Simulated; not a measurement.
# InOF: the cost of one run

Program: an electronic-structure code. Level of theory: DFT r2SCAN, scalar-relativistic, plane waves, PAW. These are calculated values, not measurements.

## Step 1: Starting point

Symmetry: Fddd, No. 70, orthorhombic system. Conventional cell: a = 7.039 Å, b = 8.356 Å, c = 10.186 Å, α = 90.00°, β = 90.00°, γ = 90.00°. In (site symmetry 2) has 2 F at 2.12 Å and 4 O at 2.14 to 2.18 Å in its first shell of neighbours. O (site symmetry 2) has 4 In at 2.14 to 2.18 Å in its first shell of neighbours. Around F (site symmetry -1) lie 2 In at 2.12 Å.

Coordinates:

```cif
data_structure
_symmetry_space_group_name_H-M 'Fddd:1'
_symmetry_Int_Tables_number 70
_cell_length_a 7.0390
_cell_length_b 8.3560
_cell_length_c 10.1860
_cell_angle_alpha 90.000
_cell_angle_beta 90.000
_cell_angle_gamma 90.000
_cell_volume 599.12
loop_
_atom_site_label
_atom_site_type_symbol
_atom_site_symmetry_multiplicity
_atom_site_Wyckoff_symbol
_atom_site_fract_x
_atom_site_fract_y
_atom_site_fract_z
_atom_site_occupancy
In1 In 16 f 0.75000 0.04920 0.25000 1
O1 O 16 g 0.75000 0.25000 0.11320 1
F1 F 16 c 0.62500 0.87500 0.37500 1
```

(A quick probe on a coarse mesh, which set the mesh and smearing, is not shown.)

## Step 3: Relaxing cell and atoms

File input.yaml:

```yaml
crystal:
  lattice:
    - [0.0, 4.178, 5.093]
    - [3.5195, 0.0, 5.093]
    - [3.5195, 4.178, 0.0]
  atoms:
    - { symbol: In, position: [0.5492, 0.9508, 0.5492] }
    - { symbol: In, position: [0.9508, 0.5492, 0.9508] }
    - { symbol: In, position: [0.7008, 0.2992, 0.7008] }
    - { symbol: In, position: [0.2992, 0.7008, 0.2992] }
    - { symbol: O, position: [0.6132, 0.6132, 0.8868] }
    - { symbol: O, position: [0.8868, 0.8868, 0.6132] }
    - { symbol: O, position: [0.6368, 0.6368, 0.3632] }
    - { symbol: O, position: [0.3632, 0.3632, 0.6368] }
    - { symbol: F, position: [0.625, 0.125, 0.125] }
    - { symbol: F, position: [0.125, 0.125, 0.125] }
    - { symbol: F, position: [0.125, 0.125, 0.625] }
    - { symbol: F, position: [0.125, 0.625, 0.125] }
basis:
  ecutwfc: 500
kpoints:
  mp_grid: { grid: [6, 6, 6] }
hamiltonian:
  xc: r2scan
scf:
  occupations: { method: gaussian, width: 0.02 }
output:
  forces: true
  stress: true
  eigenvalues: true
relax:
  adjacent_minimum: "off"
  f_tol: 0.01
  max_steps: 80
  cell: { stress_tol: 0.05 }
```

Command:

```
dft run input.yaml --threads 1 --pin off --max-ram 2560MiB --backend cpu --events-out ev --progress --plain --runs-dir out
```

**Question.** How long does this run take on 1 thread of AMD EPYC (Zen 3), shared host, and how much memory does it need?

About 9.3 min, with a peak of 1.1 GiB.
